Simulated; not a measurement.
# CoGe: magnetic order and moments, part 2 of 4

Aim, for CoGe: find which magnetic order is lowest.

DFT PBEsol, scalar-relativistic, plane waves, PAW. Earlier steps stand in the parts before.

### 5 Start: antiferromagnetic, doubled cell, propagation vector (0, 0, 1/2)

The input, input.yaml:

```yaml
crystal:
  lattice:
    - [1.4418352157, 1.4418352157, 3.4155250292]
    - [1.4418352157, 3.4155250292, 1.4418352157]
    - [6.8310500583, 2.8836704315, 2.8836704315]
  atoms:
    - { symbol: Co, position: [0.0, 1.0, 0.0], spin: 2.0 }
    - { symbol: Ge, position: [0.5, 0.5, 0.25] }
    - { symbol: Co, position: [0.0, 1.0, 0.5], spin: -2.0 }
    - { symbol: Ge, position: [0.5, 0.5, 0.75] }
basis:
  ecutwfc: 420
kpoints:
  mp_grid: { grid: [18, 18, 9] }
hamiltonian:
  xc: pbesol
scf:
  occupations: { method: gaussian, width: 0.1 }
  lower_state_search: "off"
output:
  forces: true
  stress: true
  eigenvalues: true
  populations: true
  write_density: true
  write_potential: true
  elf: true
  volumetric_format: npy
magnetization:
  spin_polarized: true
```

On the command line:

```
> dft run input.yaml --threads 1 --pin off --max-ram 2560MiB --backend cpu --events-out ev --progress --plain --runs-dir out
```

The log of the run:

```text
Warning: RAYON_NUM_THREADS=1 ignored (pool sized by the plan → 1); use --threads N
basis.fft_grid_basis auto: the FFT boxes are laid along the combinations [[1, -1, 0], [0, 1, 0], [-1, -1, 1]] of the cell's own vectors, 2.791, 3.978 and 4.835 Å long. The dense box has 20×27×36 points. Along the cell's own vectors, as sized, it would have 27×27×54, 2.02 times as many. Of the 4 symmetry operations that the crystal satisfies within crystal.symmetry.tolerance (time reversal apart; of a slab, those that keep its plane) the dense box along the cell's own vectors carries 4, and the one as laid loses 2 of those. basis.fft_grid_basis: typed keeps the cell's own vectors: state it where this run's energies or levels are differenced outside the engine with another run's, or held beside a run that keeps those vectors. Those combinations have planes normal to reciprocal vector 3, as the cell's own vectors have. Each planar average written beside output.write_density, output.write_potential has a row for each plane of the box: 36. The volumetric files lie along those combinations, not along the cell's own vectors: a cube or XSF file states them, and fields.json those of NumPy files.
Engine: dft, x86_64-unknown-linux-gnu
Pseudopotentials: kind: paw
Pseudopotential: Co, paw, valence charge 17, recommended cutoff 420 eV (normal), Co.paw
Pseudopotential: Ge, paw, valence charge 14, recommended cutoff 420 eV (normal), Ge.paw
Functional definition: PBEsol
  exchange = pbesol_x
  correlation = pbesol_c
Crystal: 4 atoms, lattice volume = 49.076 Å³
Basis set: ecut = 420 eV, 977 PW (Γ), FFT grids on a1−a2, a2, −a1−a2+a3, exchange–correlation on 40×54×72 points (8 copies of the dense FFT grid, shifted against one another)
Bands: 40, of which v1, the nominal top of the filled ones, is band 31 counted from 1 (30 counted from 0)
Symmetry: 4 space group operations
Space group: C2/m (ITA 12), of the structure as read, at distance tolerance 3.7e-5 Å
Magnetic group: BNS 12.63 (UNI 70), of the structure as read, at distance tolerance 3.7e-5 Å
k-points: 775 of 2916
Non-local potential: Co, projectors of the file, l = 0: 3, l = 1: 2, l = 2: 3, l = 3: 1
Non-local potential: Ge, projectors of the file, l = 0: 2, l = 1: 2, l = 2: 3, l = 3: 1
PAW form: soft (Blöchl's): semilocal exchange-correlation on the pseudo side does not see the compensation charge
PAW frozen core: Co, regenerated for the run's functional, and the local potential with it (the file was generated under x = pbe(κ = 0.804, μ = 0.2195149727645171), c = pbe(β = 0.06672455060314922))
PAW frozen core: Ge, regenerated for the run's functional, and the local potential with it (the file was generated under x = pbe(κ = 0.804, μ = 0.2195149727645171), c = pbe(β = 0.06672455060314922))
PAW one-centre angular grid: Co, 590 points (default); XC on 64 Gauss nodes
PAW one-centre angular grid: Ge, 590 points (default); XC on 64 Gauss nodes
Initial density: superposition of atomic densities (chi_scale 0.1, normalization cell)
Starting moments: Σ|m| = 4 μB on 2 of 4 sites
Starting magnetic order: antiferromagnet; a translation exchanges its spin sublattices: spin-degenerate at every k-point
Initial wavefunctions: pseudopotential atomic-orbital guess
Functional: x = pbesol(κ = 0.804, μ = 0.12345679012345678), c = pbesol(β = 0.046)
SCF iter   1: F=—  HF=-18693.758896 eV  |F-HF|=—  |Δ(HF+E_count)|=         —  Δρ=1.12e-1 (↑1.12e-1 ↓1.12e-1)  dr2=8.16e0  dr2_m=4.03e0  M=0.000 μB ∫|m|=1.714 μB  β_m=0.30  ethr=3.10e-3  ⟨swp⟩=5.1  Hψ=102482  notcnv=0  defer=691
preconditioner: auto → Kerker (q_TF=auto, 2.837 Å⁻¹)  [metal: Δε(μ)=0.001 eV  Ē_g=17.683 eV  σ=0.100 eV  W_gap=0.00  n_scr=18 (ndim 8)  ℏωp=36.0 eV  f_vac=0.000  D(μ)=1.95/eV (n_scr^D=18)]
spin=Collinear: Kerker preconditioning applied to the charge; magnetization (m = ρ↑ − ρ↓) channel mixes plain (no charge-response kernel on spin).
SCF iter   2: F=—  HF=-18693.247370 eV  |F-HF|=—  |Δ(HF+E_count)|=   5.12e-1  Δρ=6.89e-2 (↑6.89e-2 ↓6.89e-2)  dr2=9.10e-1  dr2_m=1.78e0  M=0.000 μB ∫|m|=1.853 μB  β_m=0.30  ethr=3.10e-3  ⟨swp⟩=2.0  Hψ=49234  notcnv=0  defer=2115
SCF iter   3: F=—  HF=-18693.221639 eV  |F-HF|=—  |Δ(HF+E_count)|=   2.57e-2  Δρ=5.73e-2 (↑5.73e-2 ↓5.73e-2)  dr2=8.09e-1  dr2_m=1.37e0  M=0.000 μB ∫|m|=1.622 μB  β_m=0.30  ethr=1.47e-3  ⟨swp⟩=2.0  Hψ=42402  notcnv=0  defer=2071
SCF iter   4: F=—  HF=-18693.107656 eV  |F-HF|=—  |Δ(HF+E_count)|=   1.14e-1  Δρ=3.98e-2 (↑3.98e-2 ↓3.98e-2)  dr2=2.45e-1  dr2_m=6.46e-1  M=0.000 μB ∫|m|=1.655 μB  β_m=0.30  ethr=1.31e-3  ⟨swp⟩=2.4  Hψ=44742  notcnv=0  defer=2059
SCF iter   5: F=—  HF=-18693.137960 eV  |F-HF|=—  |Δ(HF+E_count)|=   3.03e-2  Δρ=3.53e-2 (↑3.53e-2 ↓3.53e-2)  dr2=1.70e-2  dr2_m=5.56e-1  M=0.000 μB ∫|m|=1.479 μB  β_m=0.30  ethr=3.94e-4  ⟨swp⟩=2.1  Hψ=40975  notcnv=0  defer=1996
SCF iter   6: F=—  HF=-18693.175505 eV  |F-HF|=—  |Δ(HF+E_count)|=   3.75e-2  Δρ=3.09e-2 (↑3.09e-2 ↓3.09e-2)  dr2=8.47e-3  dr2_m=4.26e-1  M=0.000 μB ∫|m|=1.358 μB  β_m=0.30  ethr=2.74e-5  ⟨swp⟩=2.6  Hψ=50409  notcnv=0  defer=1996
SCF iter   7: F=—  HF=-18693.201237 eV  |F-HF|=—  |Δ(HF+E_count)|=   2.57e-2  Δρ=2.77e-2 (↑2.77e-2 ↓2.77e-2)  dr2=1.21e-2  dr2_m=3.42e-1  M=0.000 μB ∫|m|=1.236 μB  β_m=0.30  ethr=1.37e-5  ⟨swp⟩=2.0  Hψ=38794  notcnv=0  defer=1996
SCF iter   8: F=—  HF=-18693.223257 eV  |F-HF|=—  |Δ(HF+E_count)|=   2.20e-2  Δρ=2.40e-2 (↑2.40e-2 ↓2.40e-2)  dr2=4.23e-3  dr2_m=2.58e-1  M=0.000 μB ∫|m|=1.143 μB  β_m=0.30  ethr=1.37e-5  ⟨swp⟩=2.0  Hψ=36063  notcnv=0  defer=1996
Mixer restart at iter 8: flushing history
spin-set hold released at iteration 8 (site moments contracting): the magnetisation degrees of freedom join the quasi-Newton model from the next iteration; the mixer history was flushed
SCF iter   9: F=—  HF=-18693.239361 eV  |F-HF|=—  |Δ(HF+E_count)|=   1.61e-2  Δρ=2.10e-2 (↑2.10e-2 ↓2.10e-2)  dr2=1.05e-3  dr2_m=1.97e-1  M=0.000 μB ∫|m|=1.060 μB  β_m=0.34  ethr=6.83e-6  ⟨swp⟩=2.0  Hψ=35668  notcnv=0  defer=1996
SCF iter  10: F=—  HF=-18693.281882 eV  |F-HF|=—  |Δ(HF+E_count)|=   4.25e-2  Δρ=1.33e-2 (↑1.33e-2 ↓1.33e-2)  dr2=4.22e-2  dr2_m=6.63e-2  M=0.000 μB ∫|m|=0.749 μB  β_m=0.44  ethr=1.70e-6  ⟨swp⟩=2.8  Hψ=61330  notcnv=0  defer=1996
SCF iter  11: F=—  HF=-18693.294952 eV  |F-HF|=—  |Δ(HF+E_count)|=   1.31e-2  Δρ=3.35e-3 (↑3.35e-3 ↓3.35e-3)  dr2=3.93e-3  dr2_m=3.32e-3  M=0.000 μB ∫|m|=0.390 μB  β_m=0.72  ethr=1.70e-6  ⟨swp⟩=2.4  Hψ=65804  notcnv=0  defer=2014
SCF iter  12: F=—  HF=-18693.298209 eV  |F-HF|=—  |Δ(HF+E_count)|=   3.26e-3  Δρ=2.45e-3 (↑2.45e-3 ↓2.45e-3)  dr2=4.04e-3  dr2_m=1.27e-3  M=0.000 μB ∫|m|=0.308 μB  β_m=0.86  ethr=1.70e-6  ⟨swp⟩=2.0  Hψ=54752  notcnv=0  defer=2013
SCF iter  13: F=—  HF=-18693.300074 eV  |F-HF|=—  |Δ(HF+E_count)|=   1.86e-3  Δρ=8.45e-4 (↑8.45e-4 ↓8.45e-4)  dr2=1.95e-5  dr2_m=3.03e-4  M=0.000 μB ∫|m|=0.188 μB  β_m=0.93  ethr=1.70e-6  ⟨swp⟩=2.0  Hψ=53217  notcnv=0  defer=2013
SCF iter  14: F=—  HF=-18693.300796 eV  |F-HF|=—  |Δ(HF+E_count)|=   7.22e-4  Δρ=1.23e-3 (↑1.23e-3 ↓1.23e-3)  dr2=1.68e-3  dr2_m=1.21e-4  M=0.000 μB ∫|m|=0.129 μB  β_m=0.93  ethr=3.15e-8  ⟨swp⟩=3.0  Hψ=59910  notcnv=0  defer=2013
SCF iter  15: F=—  HF=-18693.300961 eV  |F-HF|=—  |Δ(HF+E_count)|=   1.66e-4  Δρ=2.71e-4 (↑2.71e-4 ↓2.71e-4)  dr2=2.08e-5  dr2_m=1.38e-5  M=0.000 μB ∫|m|=0.054 μB  β_m=0.85  ethr=3.15e-8  ⟨swp⟩=3.0  Hψ=61007  notcnv=0  defer=2013
SCF iter  16: F=—  HF=-18693.301002 eV  |F-HF|=—  |Δ(HF+E_count)|=   4.05e-5  Δρ=3.29e-4 (↑3.29e-4 ↓3.29e-4)  dr2=1.25e-4  dr2_m=6.28e-6  M=0.000 μB ∫|m|=0.035 μB  β_m=0.85  ethr=3.15e-8  ⟨swp⟩=2.0  Hψ=53513  notcnv=0  defer=2013
SCF iter  17: F=—  HF=-18693.301020 eV  |F-HF|=—  |Δ(HF+E_count)|=   1.78e-5  Δρ=8.21e-5 (↑8.21e-5 ↓8.21e-5)  dr2=7.97e-6  dr2_m=7.01e-7  M=0.000 μB ∫|m|=0.009 μB  β_m=0.90  ethr=3.15e-8  ⟨swp⟩=2.1  Hψ=53374  notcnv=0  defer=2013
SCF iter  18: F=—  HF=-18693.301021 eV  |F-HF|=—  |Δ(HF+E_count)|=   9.53e-7  Δρ=2.40e-5 (↑2.40e-5 ↓2.40e-5)  dr2=5.29e-7  dr2_m=3.14e-8  M=0.000 μB ∫|m|=0.001 μB  β_m=0.79  ethr=1.29e-8  ⟨swp⟩=2.0  Hψ=49938  notcnv=0  defer=2013
iter 19 did not close the SCF: its close was put off for a magnetic moment that had not settled (scf_convergence_deferred on its scf_iter line)
SCF iter  19: F=-18693.301020 eV  HF=-18693.301020 eV  |F-HF|=4.40e-8  |Δ(HF+E_count)|=   4.93e-7  Δρ=1.23e-5 (↑1.23e-5 ↓1.23e-5)  dr2=7.11e-8  dr2_m=2.17e-8  M=0.000 μB ∫|m|=0.002 μB  β_m=0.88  ethr=1.61e-10  ⟨swp⟩=11.5  Hψ=214039  notcnv=0
iter 20 did not close the SCF: its close was put off for a magnetic moment that had not settled (scf_convergence_deferred on its scf_iter line)
SCF iter  20: F=-18693.301020 eV  HF=-18693.301020 eV  |F-HF|=4.09e-9  |Δ(HF+E_count)|=   5.93e-9  Δρ=4.23e-6 (↑4.23e-6 ↓4.23e-6)  dr2=9.02e-9  dr2_m=4.62e-9  M=0.000 μB ∫|m|=0.001 μB  β_m=0.94  ethr=1.15e-10  ⟨swp⟩=6.8  Hψ=184969  notcnv=0
iter 21 did not close the SCF: its close was put off for a magnetic moment that had not settled (scf_convergence_deferred on its scf_iter line)
SCF iter  21: F=-18693.301020 eV  HF=-18693.301020 eV  |F-HF|=8.20e-9  |Δ(HF+E_count)|=   2.37e-8  Δρ=2.83e-6 (↑2.83e-6 ↓2.83e-6)  dr2=9.07e-9  dr2_m=6.97e-10  M=0.000 μB ∫|m|=0.000 μB  β_m=0.82  ethr=1.46e-11  ⟨swp⟩=5.0  Hψ=169235  notcnv=0
iter 22 did not close the SCF: its close was put off for a magnetic moment that had not settled (scf_convergence_deferred on its scf_iter line)
SCF iter  22: F=-18693.301020 eV  HF=-18693.301020 eV  |F-HF|=9.28e-10  |Δ(HF+E_count)|=   1.88e-9  Δρ=1.06e-6 (↑1.06e-6 ↓1.06e-6)  dr2=1.16e-9  dr2_m=6.71e-11  M=0.000 μB ∫|m|=0.000 μB  β_m=0.91  ethr=1.46e-11  ⟨swp⟩=5.0  Hψ=175179  notcnv=0
SCF iter  23: F=-18693.301020 eV  HF=-18693.301020 eV  |F-HF|=2.29e-10  |Δ(HF+E_count)|=  3.64e-11  Δρ=4.35e-7 (↑4.35e-7 ↓4.35e-7)  dr2=2.46e-10  dr2_m=7.94e-12  M=0.000 μB ∫|m|=0.000 μB  ethr=1.87e-12  ⟨swp⟩=4.8  Hψ=144132  notcnv=0
WARN: the starting moments were not kept: the SCF closed with an absolute magnetisation of 4.2e-6 μB, where they sum to 4 μB in size (2 sites). That is at most 0.1 of that sum. Measured as dr2_m measures the in/out step, that magnetisation stands 1.0e-11 eV from none, at or under the dr2_threshold of 1.0e-7 eV: it is no larger than a step whose dr2_m would equal this threshold. The system may hold no moment; this SCF shows only that its start led to no more than that. To try another start: raise the starting moments (crystal.atoms[].spin, magnetization.per_species, magnetization.initial_magnetization, or on a non-collinear deck that types none of these the spinor_matrix: blocks that start its atoms; where the total moment is fixed, keep their sum and leave initial_magnetization as it is; typed ones take the place of any that the run laid by itself, positive ones on a crystal's lanthanoids without a Hubbard term where scf.initial_density.shell_occupations: [] is typed) or, if the notice of its spin-set hold's release reads "site moments contracting" or "site moments show no strong build", lengthen the hold (scf.mixing.spin_hold: { on: { confirm: 4 } }). Each may lead to a state that holds a moment. A second SCF, from the converged charge density, with the starting moments and any scf.initial_density.shell_occupations laid on it anew, would have followed, and was not run: the deck does not ask for one (magnetization.retry_lost_moments is false, the default). To let it run, set magnetization.retry_lost_moments: true and run the deck again, where that key's refused combinations let it; where memory then withholds it, that run's warning says so.
SCF 1 converged in 23 iterations: F = -18693.301020 eV  dr2 = 2.46e-10
SCF converged after 23 iterations
Magnetization: 0.0000 μB (31.0000 up, 31.0000 down)
Absolute magnetization: 0.0000 μB (∫|ρ↑−ρ↓|, with the PAW one-centre terms)
Spin contamination: 0.0000 ħ² per cell (⟨S²⟩ above its minimum at these occupations)
Per-site moments (μB) at R_I (Å): [(-9.577869067196147e-7, 1.0022666017567479), (-1.8134589422414754e-16, 1.0022666017567479), (9.57786906719615e-7, 1.002266601756748), (1.813458943564788e-16, 1.0022666017567479)]
Free energy (F): -18693.301020 eV
Harris-Foulkes:  -18693.301020 eV  (|F-HF|=2.29e-10)
Internal energy: -18693.281644 eV  (E = F + TS)
E sigma→0 (E₀):  -18693.291332 eV
Entropy (-TS):   -0.019376 eV (-4.844 meV/atom)
Fermi energy:    17.218439 eV
--- Per-component energies (eV) ---
  E_band       = -589.574704
  E_kinetic    = 1140.626328
  E_local      = -9738.212873  (includes V_loc(G=0)·N_el)
  E_nonlocal   = 1763.068289
  E_hartree    = 4201.168309
  E_xc         = -468.750294
  E_vxc        = -542.959954  (∫ρ·V_xc dr)
  E_paw        = -6931.218476  (= ΣΔE_a)
  E_vpaw       = -1614.435048  (= ΣTr[D̂ρ^β])
  E_aug_tail   = 0.000610  (compensation charges beyond the density's cutoff)
  E_ewald      = -8662.176248
  E_core_change = 2.212711  (= ΣΔE_core)
  E_smearing   = -0.019376  (= −TS)
  E_closure    = 0.000000  (closes the sum)
  Σ components = -18693.301020   (vs F -18693.301020, Δ=0.00e0)
--- Forces (eV/Å), atoms counted from 1 ---
  atom   1  Co     0.00000000    -0.00000000     0.00000000
  atom   2  Ge     0.00000000     0.00000000     0.00000000
  atom   3  Co     0.00000000     0.00000000     0.00000000
  atom   4  Ge    -0.00000000    -0.00000000    -0.00000000
  max |Σ_I F_I| component: 5.05e-29 eV/Å
--- Stress (GPa, compression-positive) ---
       -0.129732      -0.262991      -0.262991
       -0.262991      -0.129728      -0.262995
       -0.262991      -0.262995      -0.129728
  P = ⅓ Tr σ = -0.1297 GPa (-1.297 kbar)
--- Band table (eV; the first three rows and the last of 1550) ---
  k-point 0 ↑: bands = ["-77.1594", "-77.1511", "-40.7986", "-40.7894", "-40.5679", "-40.5104", "-40.4910", "-40.4910", "-7.6240", "-7.5678", "-7.5678", "-7.4777", "-7.4755", "-7.4141", "-7.3951", "-7.3903", "-7.3903", "-7.3481", "3.2845", "9.4698", "10.1551", "13.1109", "13.8166", "14.6508", "15.0034", "15.3781", "15.8041", "15.8041", "16.2457", "16.2457", "17.1799", "17.8705", "20.3035", "21.1715", "22.1714", "24.0546", "26.6731", "26.6817", "26.6817", "27.7047"]
  k-point 1 ↑: bands = ["-77.1591", "-77.1514", "-40.7983", "-40.7896", "-40.5656", "-40.5098", "-40.4933", "-40.4916", "-7.6221", "-7.5689", "-7.5629", "-7.4751", "-7.4721", "-7.4159", "-7.3980", "-7.3930", "-7.3908", "-7.3520", "3.3681", "8.4659", "11.2352", "13.1370", "13.8240", "14.5840", "15.0106", "15.4041", "15.7948", "15.8376", "16.2224", "16.3742", "17.1316", "17.8150", "20.0415", "21.2178", "22.6313", "24.0923", "26.0221", "26.5146", "26.6836", "26.8957"]
  k-point 2 ↑: bands = ["-77.1584", "-77.1521", "-40.7975", "-40.7904", "-40.5590", "-40.5081", "-40.5000", "-40.4933", "-7.6165", "-7.5724", "-7.5488", "-7.4676", "-7.4619", "-7.4252", "-7.4017", "-7.4007", "-7.3923", "-7.3632", "3.6188", "7.2995", "12.5653", "13.2403", "13.8078", "14.5017", "15.0216", "15.4788", "15.7101", "15.9301", "16.1606", "16.7187", "16.9959", "17.6942", "19.6679", "21.3674", "23.4612", "24.2103", "24.4743", "25.7287", "26.1030", "27.0183"]
  k-point 774 ↓: bands = ["-77.1559", "-77.1545", "-40.7961", "-40.7941", "-40.5361", "-40.5228", "-40.5024", "-40.4991", "-7.6000", "-7.5883", "-7.4990", "-7.4712", "-7.4480", "-7.4300", "-7.4173", "-7.3991", "-7.3969", "-7.3948", "5.7050", "6.2855", "10.6382", "11.4393", "14.4601", "14.9067", "15.3674", "15.3717", "15.8080", "15.9567", "15.9759", "16.0292", "16.3597", "16.5265", "19.8042", "21.2289", "23.1483", "24.0301", "26.7509", "28.0125", "28.4140", "28.7162"]
--- Löwdin populations: 4 sites ---
  site symbol       q [e]    m [muB]
     0     Co     16.6042    -0.0000
     1     Ge     14.2174     0.0000
     2     Co     16.6042     0.0000
     3     Ge     14.2174     0.0000
  spilling = 0.005753 (of n_electrons = 62.000000)
```

It took 3.1 min on 1 thread of Oxide Virtual Turin-like (Zen 5), shared host; peak memory 1.7 GiB.

By site:

```
atom  Löwdin electrons
 Co1             16.60
 Ge2             14.22
 Co3             16.60
 Ge4             14.22
```

The Löwdin counts miss 0.36 of the 62 electrons, which the atomic orbitals do not span, so they are no charges.

Density in a lattice plane of the grid's cell (edges 2.79 and 4.83 Å, at 0.000 of the third edge), which holds Co.

Ten even steps from ' ' (0.18 e/Å³) to '@' (56.94 e/Å³):
```
++==..                  ..==
....                      ..
                            
                            
                            
                            
                            
            ......          
          ..--++--..        
          ::**@@**::        
          ..--++--..        
            ......          
                            
                            
                            
                            
                            
....                      ..
++==..                  ..==
@@**::                  ::**
```
Columns run along the first of these edges and rows up along the second, over one cell in 14 and 20 even steps from the bottom left corner. Atoms in the plane (fractional): Co at (0.00, 0.00), Co at (0.50, 0.50).

ELF in the same plane.

Ten even steps from ' ' (0.13) to '@' (0.98):
```
@@%%**::      ..      ::**@@
++++::      ......      ::++
....        ......        ..
        ..............      
    ........      ........  
........              ......
....        ......        ..
....      ::++**++::      ..
..      ::**@@@@@@**::      
..      --##@@@@@@##--      
..      ::**@@@@@@**::      
....      ::++**++::      ..
....        ......        ..
........              ......
    ........      ........  
        ..............      
....        ......        ..
++++::      ......      ::++
@@@@**::      ..      ::**%%
@@@@##--      ..      --##@@
```
Columns run along the first of these edges and rows up along the second, over one cell in 14 and 20 even steps from the bottom left corner. Atoms in the plane (fractional): Co at (0.00, 0.00), Co at (0.50, 0.50).

Both are smooth fields of the valence electrons: close to the nuclei they are not physical.

Maxima of ELF outside the ion cores: 0.51 beside Ge, off the lines to its neighbours, 1.1 Å from Ge.

This run gives -4673.3228 eV/atom at zero smearing, pressure -0.13 GPa and no gap on the mesh. The moments have vanished. The log warns that the starting moments were lost.

### 6 Start: antiferromagnetic, doubled cell, propagation vector (0, 1/2, 1/2)

The input, input.yaml:

```yaml
crystal:
  lattice:
    - [1.4418352157, 1.4418352157, 3.4155250292]
    - [4.8573602449, 4.8573602449, 2.8836704315]
    - [6.8310500583, 2.8836704315, 2.8836704315]
  atoms:
    - { symbol: Co, position: [0.0, 1.0, 0.0], spin: 2.0 }
    - { symbol: Ge, position: [0.5, 0.5, 0.0] }
    - { symbol: Co, position: [0.0, 1.0, 0.5], spin: -2.0 }
    - { symbol: Ge, position: [0.5, 0.5, 0.5] }
basis:
  ecutwfc: 420
kpoints:
  mp_grid: { grid: [18, 18, 9] }
hamiltonian:
  xc: pbesol
scf:
  occupations: { method: gaussian, width: 0.1 }
  lower_state_search: "off"
output:
  forces: true
  stress: true
  eigenvalues: true
  populations: true
magnetization:
  spin_polarized: true
```

On the command line:

```
> dft run input.yaml --threads 1 --pin off --max-ram 2560MiB --backend cpu --events-out ev --progress --plain --runs-dir out
```

The log of the run (excerpt; [...] marks lines left out):

```text
Warning: RAYON_NUM_THREADS=1 ignored (pool sized by the plan → 1); use --threads N
[...]
[... 4 set-up lines as earlier in the session ...]
[...]
Crystal: 4 atoms, lattice volume = 49.076 Å³
[...]
--- Stress (GPa, compression-positive) ---
       -0.129605      -0.263074      -0.263062
       -0.263074      -0.129605      -0.263062
       -0.263059      -0.263059      -0.129636
  P = ⅓ Tr σ = -0.1296 GPa (-1.296 kbar)
--- Band table (eV; the first three rows and the last of 1640) ---
[...]
--- Löwdin populations: 4 sites ---
  site symbol       q [e]    m [muB]
     0     Co     16.6042    -0.0002
     1     Ge     14.2174    -0.0000
     2     Co     16.6042     0.0002
     3     Ge     14.2174     0.0000
  spilling = 0.005753 (of n_electrons = 62.000000)
```

Run time: 4.8 min. Hardware: 1 thread of Oxide Virtual Turin-like (Zen 5), shared host; peak memory 1.8 GiB.

Read-out: -4673.3228 eV/atom at zero smearing, pressure -0.13 GPa and no gap on the mesh. The moments have vanished. The log warns that the starting moments were lost.

[end of part 2 of 4]
